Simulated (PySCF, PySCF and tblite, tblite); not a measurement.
# C6H6O3: conformers and averaged spectra, part 2 of 3

PySCF and tblite. Atoms count from 0. The steps go on from the part before.

### 5 Shieldings, conformer 2: PBE0/pcSseg-1 in benzene

The job: settings as JSON, then the geometry in Å.

```
{"job": {"xc": "PBE0", "basis": "pcSseg-1", "solvent": "benzene", "kind": "nmr", "pop": false}, "charge": 0, "multiplicity": 1}
C     -2.015596     1.590923    -1.417377
C     -1.497289     0.551875    -1.129150
C     -0.848973    -0.691025    -0.760315
C     -1.503928    -1.291457     0.474144
O     -0.926901    -1.831866     1.367700
C      0.650494    -0.460831    -0.541339
O      1.513551    -0.971650    -1.198684
O      0.849814     0.380828     0.464550
C      2.204291     0.655924     0.796223
H     -2.473219     2.496401    -1.683634
H     -0.963197    -1.416655    -1.576978
H     -2.605675    -1.189511     0.460088
H      2.719698     1.101232    -0.057088
H      2.716559    -0.265535     1.078842
H      2.175957     1.349335     1.632276
```

What it wrote:

```text
coarse grid: 13496 points
cycle   1  E = -456.9438107085  dE =  1.667e+00  |g| = 1.143e+00  |ddm| = 3.677e+00
cycle   2  E = -456.2269169494  dE =  7.169e-01  |g| = 2.265e+00  |ddm| = 3.066e+00
cycle   3  E = -457.1765504456  dE = -9.496e-01  |g| = 2.777e-01  |ddm| = 2.358e+00
cycle   4  E = -457.1895763636  dE = -1.303e-02  |g| = 1.298e-01  |ddm| = 2.883e-01
cycle   5  E = -457.1925834784  dE = -3.007e-03  |g| = 3.689e-02  |ddm| = 9.022e-02
cycle   6  E = -457.1928513101  dE = -2.678e-04  |g| = 1.406e-02  |ddm| = 3.441e-02
cycle   7  E = -457.1928929893  dE = -4.168e-05  |g| = 3.504e-03  |ddm| = 1.059e-02
cycle   8  E = -457.1928953158  dE = -2.327e-06  |g| = 7.870e-04  |ddm| = 2.780e-03
final grid: 133104 points
cycle   9  E = -457.2794437865  dE = -1.303e-05  |g| = 1.554e-02  |ddm| = 3.442e-02
cycle  10  E = -457.2793515444  dE =  9.224e-05  |g| = 2.740e-02  |ddm| = 3.185e-02
cycle  11  E = -457.2794852975  dE = -1.338e-04  |g| = 3.406e-03  |ddm| = 2.219e-02
cycle  12  E = -457.2794875514  dE = -2.254e-06  |g| = 5.197e-04  |ddm| = 2.509e-03
cycle  13  E = -457.2794876039  dE = -5.250e-08  |g| = 1.892e-04  |ddm| = 4.642e-04
cycle  14  E = -457.2794876108  dE = -6.920e-09  |g| = 8.691e-05  |ddm| = 1.641e-04
cycle  15  E = -457.2794876123  dE = -1.496e-09  |g| = 1.548e-05  |ddm| = 6.441e-05
cycle  16  E = -457.2794876124  dE = -4.900e-11  |g| = 4.075e-06  |ddm| = 1.549e-05
converged SCF energy = -457.2794876124

GIAO shielding tensors (ppm)
atom      isotropic    diamagn.    paramagn.     s11        s22        s33       span
  0 C      102.630     256.838    -154.207     28.409     34.759    244.724    216.315
  1 C      106.784     267.637    -160.853      9.774     19.094    291.484    281.710
  2 C      131.032     247.452    -116.420    109.267    127.246    156.583     47.316
  3 C      -14.080     244.303    -258.383   -103.027    -23.220     84.007    187.033
  4 O     -337.398     401.252    -738.650   -936.304   -434.690    358.801   1295.105
  5 C       12.665     250.507    -237.842    -85.972     53.106     70.861    156.832
  6 O     -114.089     402.069    -516.159   -389.536   -236.401    283.668    673.204
  7 O      140.692     403.005    -262.314    -44.671    228.835    237.911    282.581
  8 C      131.671     243.298    -111.627    100.249    115.483    179.281     79.032
  9 H       29.499      34.375      -4.876     24.480     24.756     39.261     14.780
 10 H       27.529      28.159      -0.630     23.672     27.492     31.423      7.750
 11 H       22.015      26.056      -4.041     20.307     20.880     24.858      4.551
 12 H       27.642      28.406      -0.764     23.815     25.596     33.516      9.701
 13 H       27.627      28.263      -0.636     23.788     25.474     33.619      9.831
 14 H       27.708      28.431      -0.723     24.035     26.034     33.053      9.018
```

It took 27 s on 1 thread of Arm Neoverse V1, shared host; peak memory 1 GiB.

Key values: HOMO -7.76 eV, LUMO -1.17 eV; dipole 2.71 D.

### 6 Shieldings, conformer 3: PBE0/pcSseg-1 in benzene

The job: settings as JSON, then the geometry in Å.

```
{"job": {"xc": "PBE0", "basis": "pcSseg-1", "solvent": "benzene", "kind": "nmr", "pop": false}, "charge": 0, "multiplicity": 1}
C     -2.208389     1.710645    -0.760413
C     -1.684786     0.642344    -0.637205
C     -1.023659    -0.636375    -0.458356
C     -1.312116    -1.260296     0.895843
O     -1.972342    -0.780066     1.765146
C      0.486883    -0.400111    -0.606229
O      1.119344    -0.660190    -1.590208
O      0.978356     0.139507     0.502891
C      2.359079     0.483806     0.492403
H     -2.688116     2.636072    -0.876414
H     -1.328831    -1.334368    -1.246768
H     -0.828321    -2.251231     1.005667
H      2.642158     0.639434     1.530063
H      2.509333     1.398625    -0.083506
H      2.946993    -0.319805     0.045174
```

What it wrote:

```text
coarse grid: 13496 points
cycle   1  E = -456.9350404437  dE =  1.674e+00  |g| = 1.156e+00  |ddm| = 3.673e+00
cycle   2  E = -456.1697646635  dE =  7.653e-01  |g| = 2.327e+00  |ddm| = 3.076e+00
cycle   3  E = -457.1757953024  dE = -1.006e+00  |g| = 2.727e-01  |ddm| = 2.368e+00
cycle   4  E = -457.1877837905  dE = -1.199e-02  |g| = 1.348e-01  |ddm| = 2.840e-01
cycle   5  E = -457.1909555286  dE = -3.172e-03  |g| = 3.785e-02  |ddm| = 9.056e-02
cycle   6  E = -457.1912272299  dE = -2.717e-04  |g| = 1.463e-02  |ddm| = 3.568e-02
cycle   7  E = -457.1912713424  dE = -4.411e-05  |g| = 3.570e-03  |ddm| = 1.076e-02
cycle   8  E = -457.1912737723  dE = -2.430e-06  |g| = 8.667e-04  |ddm| = 3.055e-03
final grid: 133104 points
cycle   9  E = -457.2777587281  dE = -1.313e-05  |g| = 1.559e-02  |ddm| = 3.565e-02
cycle  10  E = -457.2776633396  dE =  9.539e-05  |g| = 2.771e-02  |ddm| = 3.085e-02
cycle  11  E = -457.2778004042  dE = -1.371e-04  |g| = 3.391e-03  |ddm| = 2.167e-02
cycle  12  E = -457.2778026682  dE = -2.264e-06  |g| = 5.107e-04  |ddm| = 2.490e-03
cycle  13  E = -457.2778027180  dE = -4.982e-08  |g| = 1.843e-04  |ddm| = 4.746e-04
cycle  14  E = -457.2778027243  dE = -6.286e-09  |g| = 8.835e-05  |ddm| = 1.638e-04
cycle  15  E = -457.2778027258  dE = -1.504e-09  |g| = 1.557e-05  |ddm| = 6.514e-05
cycle  16  E = -457.2778027259  dE = -4.945e-11  |g| = 3.801e-06  |ddm| = 1.468e-05
converged SCF energy = -457.2778027259

GIAO shielding tensors (ppm)
atom      isotropic    diamagn.    paramagn.     s11        s22        s33       span
  0 C      101.399     256.943    -155.544     25.634     34.372    244.191    218.557
  1 C      107.959     263.342    -155.382     13.307     17.227    293.344    280.036
  2 C      130.869     249.967    -119.098    110.471    137.381    144.756     34.285
  3 C       -9.034     245.804    -254.837   -105.897    -18.145     96.942    202.839
  4 O     -340.520     398.452    -738.973   -953.079   -451.980    383.499   1336.578
  5 C       15.372     252.109    -236.737    -85.371     60.670     70.817    156.188
  6 O     -103.872     402.407    -506.279   -364.928   -228.710    282.023    646.951
  7 O      136.513     403.122    -266.610    -43.422    218.224    234.736    278.157
  8 C      131.395     243.471    -112.076     97.424    116.299    180.462     83.038
  9 H       29.548      34.176      -4.628     24.490     24.739     39.416     14.926
 10 H       27.294      28.342      -1.048     23.725     27.123     31.033      7.308
 11 H       22.093      27.555      -5.462     20.412     20.749     25.117      4.705
 12 H       27.754      28.095      -0.341     23.838     26.147     33.277      9.439
 13 H       27.912      28.571      -0.658     23.773     25.903     34.060     10.287
 14 H       27.250      28.266      -1.016     23.723     25.488     32.538      8.816
```

Wall time 27 s (1 thread of Arm Neoverse V1, shared host); peak memory 0.93 GiB.

This run: HOMO -7.75 eV, LUMO -1.14 eV; dipole 1.89 D.

### 7 Shieldings, conformer 4: PBE0/pcSseg-1 in benzene

The job: settings as JSON, then the geometry in Å.

```
{"job": {"xc": "PBE0", "basis": "pcSseg-1", "solvent": "benzene", "kind": "nmr", "pop": false}, "charge": 0, "multiplicity": 1}
C      3.075047     0.863915    -0.901744
C      2.125858     0.373261    -0.365291
C      0.977081    -0.243531     0.263503
C      0.858783    -1.729522    -0.050371
O      1.582245    -2.353122    -0.763580
C     -0.332444     0.415084    -0.183824
O     -0.462222     1.142674    -1.123693
O     -1.324098     0.038406     0.629870
C     -2.617594     0.544023     0.316431
H      3.908606     1.299630    -1.365506
H      1.031429    -0.150986     1.354917
H     -0.004995    -2.188928     0.467862
H     -3.288797     0.146329     1.072803
H     -2.921061     0.215738    -0.679163
H     -2.612253     1.635019     0.341316
```

What it wrote:

```text
coarse grid: 13496 points
cycle   1  E = -456.9315917578  dE =  1.672e+00  |g| = 1.163e+00  |ddm| = 3.704e+00
cycle   2  E = -456.1186120527  dE =  8.130e-01  |g| = 2.381e+00  |ddm| = 3.133e+00
cycle   3  E = -457.1771492216  dE = -1.059e+00  |g| = 2.696e-01  |ddm| = 2.378e+00
cycle   4  E = -457.1885891293  dE = -1.144e-02  |g| = 1.366e-01  |ddm| = 2.903e-01
cycle   5  E = -457.1918319639  dE = -3.243e-03  |g| = 3.607e-02  |ddm| = 9.535e-02
cycle   6  E = -457.1920760184  dE = -2.441e-04  |g| = 1.465e-02  |ddm| = 3.563e-02
cycle   7  E = -457.1921210379  dE = -4.502e-05  |g| = 3.672e-03  |ddm| = 1.130e-02
cycle   8  E = -457.1921236239  dE = -2.586e-06  |g| = 1.015e-03  |ddm| = 3.376e-03
final grid: 133104 points
cycle   9  E = -457.2791135361  dE = -1.178e-05  |g| = 1.617e-02  |ddm| = 4.814e-02
cycle  10  E = -457.2790069693  dE =  1.066e-04  |g| = 2.912e-02  |ddm| = 3.426e-02
cycle  11  E = -457.2791586338  dE = -1.517e-04  |g| = 3.446e-03  |ddm| = 2.339e-02
cycle  12  E = -457.2791610024  dE = -2.369e-06  |g| = 5.198e-04  |ddm| = 2.591e-03
cycle  13  E = -457.2791610533  dE = -5.085e-08  |g| = 1.905e-04  |ddm| = 4.905e-04
cycle  14  E = -457.2791610601  dE = -6.796e-09  |g| = 8.854e-05  |ddm| = 1.748e-04
cycle  15  E = -457.2791610616  dE = -1.539e-09  |g| = 1.586e-05  |ddm| = 6.798e-05
cycle  16  E = -457.2791610616  dE = -4.968e-11  |g| = 4.229e-06  |ddm| = 1.608e-05
converged SCF energy = -457.2791610616

GIAO shielding tensors (ppm)
atom      isotropic    diamagn.    paramagn.     s11        s22        s33       span
  0 C      100.156     257.048    -156.891     23.466     30.605    246.397    222.931
  1 C      109.325     259.227    -149.902     15.176     18.619    294.181    279.004
  2 C      129.430     248.906    -119.475    104.772    135.603    147.917     43.145
  3 C      -10.494     246.945    -257.439   -102.648    -18.235     89.401    192.049
  4 O     -345.823     396.059    -741.882   -963.466   -445.235    371.231   1334.697
  5 C       14.746     251.856    -237.110    -81.856     61.391     64.704    146.560
  6 O     -104.974     402.191    -507.165   -378.997   -241.334    305.410    684.407
  7 O      137.924     402.516    -264.592    -42.400    221.966    234.206    276.606
  8 C      131.176     243.080    -111.905     99.892    114.533    179.102     79.209
  9 H       29.551      34.030      -4.480     24.394     24.775     39.484     15.090
 10 H       27.031      28.476      -1.445     21.920     28.579     30.592      8.672
 11 H       22.012      28.333      -6.321     19.706     21.341     24.990      5.284
 12 H       27.602      27.357       0.245     23.865     26.036     32.905      9.040
 13 H       27.615      28.234      -0.619     23.914     25.406     33.524      9.611
 14 H       27.508      27.901      -0.393     23.867     25.431     33.225      9.358
```

Wall time 26 s (1 thread of Arm Neoverse V1, shared host); peak memory 1 GiB.

Key values: HOMO -7.85 eV, LUMO -1.28 eV; dipole 4.26 D.

### 8 Couplings, conformer 1: B3LYP/6-31G*+pcJ-1

The job: settings as JSON, then the geometry in Å.

```
{"job": {"xc": "B3LYP", "basis": {"default": "6-31G*", "H": "pcJ-1"}, "nuclei": ["H", "F", "P", "Si", "B"], "kind": "j"}, "charge": 0, "multiplicity": 1}
C     -2.515293    -1.622592     0.371580
C     -1.799089    -0.674892     0.229641
C     -0.930309     0.470856     0.038772
C     -1.521749     1.370354    -1.033562
O     -1.776733     2.525701    -0.874469
C      0.431779    -0.028776    -0.453868
O      0.623160    -0.556395    -1.513069
O      1.361080     0.206636     0.466258
C      2.691072    -0.201378     0.161469
H     -3.144443    -2.449518     0.514443
H     -0.799451     1.020497     0.975813
H     -1.689925     0.843293    -1.988081
H      3.200299    -0.328857     1.113538
H      3.186619     0.569144    -0.431844
H      2.678568    -1.136084    -0.401557
```

What it wrote:

```text
coarse grid: 13496 points
cycle   1  E = -457.5985773293  dE =  1.679e+00  |g| = 1.240e+00  |ddm| = 4.060e+00
cycle   2  E = -456.4837890316  dE =  1.115e+00  |g| = 2.682e+00  |ddm| = 3.165e+00
cycle   3  E = -457.8741135855  dE = -1.390e+00  |g| = 3.606e-01  |ddm| = 2.469e+00
cycle   4  E = -457.8967752553  dE = -2.266e-02  |g| = 1.776e-01  |ddm| = 4.166e-01
cycle   5  E = -457.9025809027  dE = -5.806e-03  |g| = 6.224e-02  |ddm| = 1.522e-01
cycle   6  E = -457.9033953860  dE = -8.145e-04  |g| = 2.337e-02  |ddm| = 5.950e-02
cycle   7  E = -457.9035174596  dE = -1.221e-04  |g| = 4.524e-03  |ddm| = 1.975e-02
cycle   8  E = -457.9035210650  dE = -3.605e-06  |g| = 1.853e-03  |ddm| = 4.136e-03
final grid: 133104 points
cycle   9  E = -457.8289968679  dE = -2.959e-05  |g| = 7.341e-03  |ddm| = 3.277e-02
cycle  10  E = -457.8289690988  dE =  2.777e-05  |g| = 1.383e-02  |ddm| = 1.574e-02
cycle  11  E = -457.8290077543  dE = -3.866e-05  |g| = 2.521e-03  |ddm| = 1.137e-02
cycle  12  E = -457.8290091281  dE = -1.374e-06  |g| = 4.871e-04  |ddm| = 2.046e-03
cycle  13  E = -457.8290091743  dE = -4.620e-08  |g| = 2.040e-04  |ddm| = 5.082e-04
cycle  14  E = -457.8290091830  dE = -8.683e-09  |g| = 7.966e-05  |ddm| = 1.999e-04
cycle  15  E = -457.8290091843  dE = -1.264e-09  |g| = 1.840e-05  |ddm| = 6.571e-05
cycle  16  E = -457.8290091843  dE = -5.741e-11  |g| = 5.722e-06  |ddm| = 1.643e-05
converged SCF energy = -457.8290091843

Indirect spin-spin couplings (Hz)
  i      j    bonds     total        FC       PSO       DSO        SD
  9 H   10 H    4     -4.277    -3.769     0.932    -1.440         -
  9 H   11 H    5     -0.340    -0.050     0.380    -0.670         -
  9 H   12 H    7     -0.229    -0.013     0.373    -0.589         -
  9 H   13 H    7     -0.262     0.026     0.548    -0.836         -
  9 H   14 H    7     -0.164     0.011     0.246    -0.421         -
 10 H   11 H    3      5.841     6.652     1.758    -2.570         -
 10 H   13 H    5     -0.240    -0.003     0.594    -0.832         -
 10 H   14 H    5     -0.426    -0.047     0.889    -1.268         -
 11 H   12 H    6     -0.311     0.008     0.747    -1.066         -
 11 H   14 H    6     -0.193    -0.008     0.472    -0.657         -
 12 H   13 H    2    -11.553   -10.921     2.082    -2.714         -
 12 H   14 H    2    -11.560   -10.916     2.005    -2.650         -
 13 H   14 H    2    -12.958   -12.451     1.866    -2.373         -
```

Run time: 26 s. Hardware: 1 thread of Arm Neoverse V1, shared host; peak memory 0.87 GiB.

This run: HOMO -7.08 eV, LUMO -1.17 eV; dipole 2.74 D.

### 9 Couplings, conformer 2: B3LYP/6-31G*+pcJ-1

The job: settings as JSON, then the geometry in Å.

```
{"job": {"xc": "B3LYP", "basis": {"default": "6-31G*", "H": "pcJ-1"}, "nuclei": ["H", "F", "P", "Si", "B"], "kind": "j"}, "charge": 0, "multiplicity": 1}
C     -2.015596     1.590923    -1.417377
C     -1.497289     0.551875    -1.129150
C     -0.848973    -0.691025    -0.760315
C     -1.503928    -1.291457     0.474144
O     -0.926901    -1.831866     1.367700
C      0.650494    -0.460831    -0.541339
O      1.513551    -0.971650    -1.198684
O      0.849814     0.380828     0.464550
C      2.204291     0.655924     0.796223
H     -2.473219     2.496401    -1.683634
H     -0.963197    -1.416655    -1.576978
H     -2.605675    -1.189511     0.460088
H      2.719698     1.101232    -0.057088
H      2.716559    -0.265535     1.078842
H      2.175957     1.349335     1.632276
```

What it wrote:

```text
coarse grid: 13496 points
cycle   1  E = -457.5970791220  dE =  1.682e+00  |g| = 1.238e+00  |ddm| = 4.078e+00
cycle   2  E = -456.4682311935  dE =  1.129e+00  |g| = 2.689e+00  |ddm| = 3.900e+00
cycle   3  E = -457.8707494998  dE = -1.403e+00  |g| = 3.798e-01  |ddm| = 3.111e+00
cycle   4  E = -457.8962203297  dE = -2.547e-02  |g| = 1.799e-01  |ddm| = 4.706e-01
cycle   5  E = -457.9020973747  dE = -5.877e-03  |g| = 6.253e-02  |ddm| = 1.564e-01
cycle   6  E = -457.9029148842  dE = -8.175e-04  |g| = 2.376e-02  |ddm| = 6.278e-02
cycle   7  E = -457.9030419885  dE = -1.271e-04  |g| = 4.777e-03  |ddm| = 2.045e-02
cycle   8  E = -457.9030461854  dE = -4.197e-06  |g| = 1.804e-03  |ddm| = 4.261e-03
final grid: 133104 points
cycle   9  E = -457.8284980072  dE = -2.540e-05  |g| = 7.538e-03  |ddm| = 2.661e-02
cycle  10  E = -457.8284675625  dE =  3.044e-05  |g| = 1.439e-02  |ddm| = 1.809e-02
cycle  11  E = -457.8285094218  dE = -4.186e-05  |g| = 2.527e-03  |ddm| = 1.358e-02
cycle  12  E = -457.8285108101  dE = -1.388e-06  |g| = 4.964e-04  |ddm| = 2.151e-03
cycle  13  E = -457.8285108581  dE = -4.804e-08  |g| = 2.005e-04  |ddm| = 5.320e-04
cycle  14  E = -457.8285108664  dE = -8.264e-09  |g| = 7.492e-05  |ddm| = 1.968e-04
cycle  15  E = -457.8285108675  dE = -1.089e-09  |g| = 1.602e-05  |ddm| = 6.002e-05
cycle  16  E = -457.8285108675  dE = -4.525e-11  |g| = 5.389e-06  |ddm| = 1.463e-05
converged SCF energy = -457.8285108675

Indirect spin-spin couplings (Hz)
  i      j    bonds     total        FC       PSO       DSO        SD
  9 H   10 H    4     -4.803    -4.303     0.964    -1.464         -
  9 H   11 H    5     -0.315    -0.030     0.332    -0.617         -
  9 H   12 H    7     -0.188    -0.022     0.230    -0.396         -
  9 H   13 H    7     -0.355    -0.037     0.602    -0.920         -
  9 H   14 H    7     -0.184    -0.010     0.278    -0.452         -
 10 H   11 H    3     -0.393    -0.367     0.576    -0.602         -
 10 H   12 H    5     -0.434    -0.078     0.789    -1.146         -
 10 H   13 H    5     -0.434    -0.087     0.768    -1.114         -
 10 H   14 H    5     -0.442     0.025     1.047    -1.513         -
 11 H   12 H    6     -0.392    -0.020     0.834    -1.206         -
 11 H   13 H    6     -0.303     0.054     0.734    -1.091         -
 11 H   14 H    6     -0.293    -0.016     0.605    -0.882         -
 12 H   13 H    2    -12.926   -12.452     1.825    -2.299         -
 12 H   14 H    2    -11.040   -10.406     2.015    -2.650         -
 13 H   14 H    2    -11.301   -10.673     2.003    -2.630         -
```

Run time: 27 s. Hardware: 1 thread of Arm Neoverse V1, shared host; peak memory 0.87 GiB.

This run: HOMO -7.16 eV, LUMO -1.11 eV; dipole 2.31 D.

### 10 Couplings, conformer 3: B3LYP/6-31G*+pcJ-1

The job: settings as JSON, then the geometry in Å.

```
{"job": {"xc": "B3LYP", "basis": {"default": "6-31G*", "H": "pcJ-1"}, "nuclei": ["H", "F", "P", "Si", "B"], "kind": "j"}, "charge": 0, "multiplicity": 1}
C     -2.208389     1.710645    -0.760413
C     -1.684786     0.642344    -0.637205
C     -1.023659    -0.636375    -0.458356
C     -1.312116    -1.260296     0.895843
O     -1.972342    -0.780066     1.765146
C      0.486883    -0.400111    -0.606229
O      1.119344    -0.660190    -1.590208
O      0.978356     0.139507     0.502891
C      2.359079     0.483806     0.492403
H     -2.688116     2.636072    -0.876414
H     -1.328831    -1.334368    -1.246768
H     -0.828321    -2.251231     1.005667
H      2.642158     0.639434     1.530063
H      2.509333     1.398625    -0.083506
H      2.946993    -0.319805     0.045174
```

What it wrote:

```text
coarse grid: 13496 points
cycle   1  E = -457.5853475835  dE =  1.692e+00  |g| = 1.254e+00  |ddm| = 4.114e+00
cycle   2  E = -456.3718826764  dE =  1.213e+00  |g| = 2.771e+00  |ddm| = 4.119e+00
cycle   3  E = -457.8707766222  dE = -1.499e+00  |g| = 3.707e-01  |ddm| = 3.312e+00
cycle   4  E = -457.8937436493  dE = -2.297e-02  |g| = 1.875e-01  |ddm| = 4.520e-01
cycle   5  E = -457.9000807119  dE = -6.337e-03  |g| = 6.467e-02  |ddm| = 1.616e-01
cycle   6  E = -457.9009294873  dE = -8.488e-04  |g| = 2.435e-02  |ddm| = 6.767e-02
cycle   7  E = -457.9010627652  dE = -1.333e-04  |g| = 4.947e-03  |ddm| = 2.097e-02
cycle   8  E = -457.9010672897  dE = -4.525e-06  |g| = 1.889e-03  |ddm| = 5.128e-03
final grid: 133104 points
cycle   9  E = -457.8264830279  dE = -2.493e-05  |g| = 7.749e-03  |ddm| = 3.124e-02
cycle  10  E = -457.8264488793  dE =  3.415e-05  |g| = 1.503e-02  |ddm| = 1.914e-02
cycle  11  E = -457.8264951725  dE = -4.629e-05  |g| = 2.554e-03  |ddm| = 1.424e-02
cycle  12  E = -457.8264966204  dE = -1.448e-06  |g| = 5.086e-04  |ddm| = 2.167e-03
cycle  13  E = -457.8264966708  dE = -5.042e-08  |g| = 1.959e-04  |ddm| = 5.625e-04
cycle  14  E = -457.8264966785  dE = -7.684e-09  |g| = 7.129e-05  |ddm| = 1.981e-04
cycle  15  E = -457.8264966795  dE = -9.878e-10  |g| = 1.451e-05  |ddm| = 5.771e-05
converged SCF energy = -457.8264966795

Indirect spin-spin couplings (Hz)
  i      j    bonds     total        FC       PSO       DSO        SD
  9 H   10 H    4     -4.065    -3.556     0.968    -1.476         -
  9 H   11 H    5     -0.767    -0.263     0.877    -1.380         -
  9 H   12 H    7     -0.218     0.005     0.395    -0.618         -
  9 H   13 H    7     -0.155    -0.042     0.113    -0.226         -
  9 H   14 H    7     -0.322    -0.017     0.568    -0.872         -
 10 H   11 H    3      0.657     0.440     0.114     0.103         -
 10 H   12 H    5     -0.391     0.050     1.016    -1.457         -
 10 H   13 H    5     -0.503    -0.111     0.879    -1.271         -
 10 H   14 H    5     -0.381    -0.067     0.723    -1.037         -
 11 H   13 H    6     -0.326    -0.005     0.784    -1.106         -
 12 H   13 H    2    -11.614   -10.986     2.045    -2.673         -
 12 H   14 H    2    -11.319   -10.678     2.001    -2.642         -
 13 H   14 H    2    -12.972   -12.481     1.844    -2.335         -
```

It took 25 s on 1 thread of Arm Neoverse V1, shared host; peak memory 0.87 GiB.

This run: HOMO -7.11 eV, LUMO -1.04 eV; dipole 1.53 D.

(Part 2 of 3 ends here.)
